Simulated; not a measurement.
**ClHISn: ladder of basis sets from a Python script**

A script is to give a ladder of basis sets; the system is ClHISn. SMILES: [Cl][SnH][I].

Computed with an electronic-structure code, driven from Python. The levels of theory stand in the script.

## (1) Starting point

Bond lengths: Cl1–Sn2 2.307 Å, Sn2–I3 2.707 Å, Sn2–H4 1.794 Å. Angles: Cl1–Sn2–I3 107.9°, Cl1–Sn2–H4 112.4°, I3–Sn2–H4 108.5°.

The script holds or builds the structure itself.

## (2) The script

Input file clhisn_basis.py:

```python
import dft

XC = 'hf'

GEOMETRY = '''
Cl   -2.16910    0.01830   -0.08750
Sn    0.07960    0.02380   -0.60100
I     1.31450   -1.73930    1.04060
H     0.83050    1.63700   -0.37240
'''


def main() -> None:
    system = dft.Crystal.molecule()
    for line in GEOMETRY.strip().splitlines():
        symbol, *xyz = line.split()
        system = system.atom(symbol, [float(v) for v in xyz])

    setup = system.calculation()
    setup = setup.functional(XC)
    setup = setup.spin('collinear', total=1)
    setup = setup.accuracy('medium')

    energies = {}
    for basis in ['def2-SVP', 'def2-SVPD', 'def2-TZVP', 'def2-TZVPP']:
        r = setup.basis(gaussian=basis).run(threads=1, pin='off').report
        size = r['n_frozen'] + r['n_occupied'][0] + r['n_virtual'][0]
        energies[basis] = (r['reference_energy_ev'] / 27.211386246, r['free_energy_ev'] / 27.211386246)
        print(f'{basis:14s} {size:4d} orbitals  reference {energies[basis][0]:14.6f} Ha  total {energies[basis][1]:14.6f} Ha')

    last = energies['def2-TZVPP'][1]
    for basis, (_, total) in energies.items():
        print(f'{basis:14s} lies {27.211386 * (total - last):9.4f} eV above def2-TZVPP')


if __name__ == '__main__':
    main()
```

## (3) The calls as engine input

The engine receives this input (first run):

```yaml
crystal:
  periodic: [false, false, false]
  atoms:
    - { symbol: Cl, position_ang: [-2.1691, 0.0183, -0.0875] }
    - { symbol: Sn, position_ang: [0.0796, 0.0238, -0.601] }
    - { symbol: I, position_ang: [1.3145, -1.7393, 1.0406] }
    - { symbol: H, position_ang: [0.8305, 1.637, -0.3724] }
accuracy: medium
basis:
  gaussian:
    orbitals: def2-SVP
hamiltonian:
  xc: hf
magnetization:
  spin_polarized: true
  initial_magnetization: 1.0
```

## (4) The run

The run is started by

```
$ python clhisn_basis.py
```

Log:

```text
def2-SVP         75 orbitals  reference    -970.004194 Ha  total    -970.004194 Ha
def2-SVPD       102 orbitals  reference    -970.014498 Ha  total    -970.014498 Ha
def2-TZVP       143 orbitals  reference    -970.182909 Ha  total    -970.182909 Ha
def2-TZVPP      156 orbitals  reference    -970.183215 Ha  total    -970.183215 Ha
def2-SVP       lies    4.8714 eV above def2-TZVPP
def2-SVPD      lies    4.5910 eV above def2-TZVPP
def2-TZVP      lies    0.0083 eV above def2-TZVPP
def2-TZVPP     lies    0.0000 eV above def2-TZVPP
```

It took 8 s on 1 thread of AMD EPYC 9B45 (Zen 5), shared host; peak memory 0.53 GiB.

## (5) What changed from run to run

The engine's inputs for the other runs:

Run 2, against run 1:

```diff
@@ -11 +11 @@
-    orbitals: def2-SVP
+    orbitals: def2-SVPD
```

Run 3, against run 1:

```diff
@@ -11 +11 @@
-    orbitals: def2-SVP
+    orbitals: def2-TZVP
```

Run 4, against run 1:

```diff
@@ -11 +11 @@
-    orbitals: def2-SVP
+    orbitals: def2-TZVPP
```

## (6) The runs side by side

The 4 runs, in the order started:

| run | basis | energy (eV) | <S²> | SCF cycles | CPU time (s) |
| --- | --- | --- | --- | --- | --- |
| 1 | def2-SVP | -26395.1588 | 0.76 | 14 | 0.88 |
| 2 | def2-SVPD | -26395.4392 | 0.76 | 15 | 1.6 |
| 3 | def2-TZVP | -26400.0219 | 0.76 | 19 | 2.3 |
| 4 | def2-TZVPP | -26400.0302 | 0.76 | 19 | 2.9 |

## (7) What came out

| quantity | value |
| --- | --- |
| runs compared | 4 |
| change of the total from set to set | -0.280, -4.583, -0.008 eV |

Against def2-SVP: def2-SVPD -10.3 mHa, def2-TZVP -178.7 mHa and def2-TZVPP -179.0 mHa. The last step alone is -0.31 mHa (these two sets differ little on atoms other than hydrogen). From the first set to the last the time grows from 0.9 to 2.9 s. The geometry is a force-field or estimated start, not a minimum of this method, and the last set is no limit. Much of the fall in a total is atomic energy, which cancels in bond and reaction energies. def2 sets replace the cores of elements past krypton by effective core potentials. The run takes the species as open-shell (spin multiplicity 2), which needn't be its ground state.
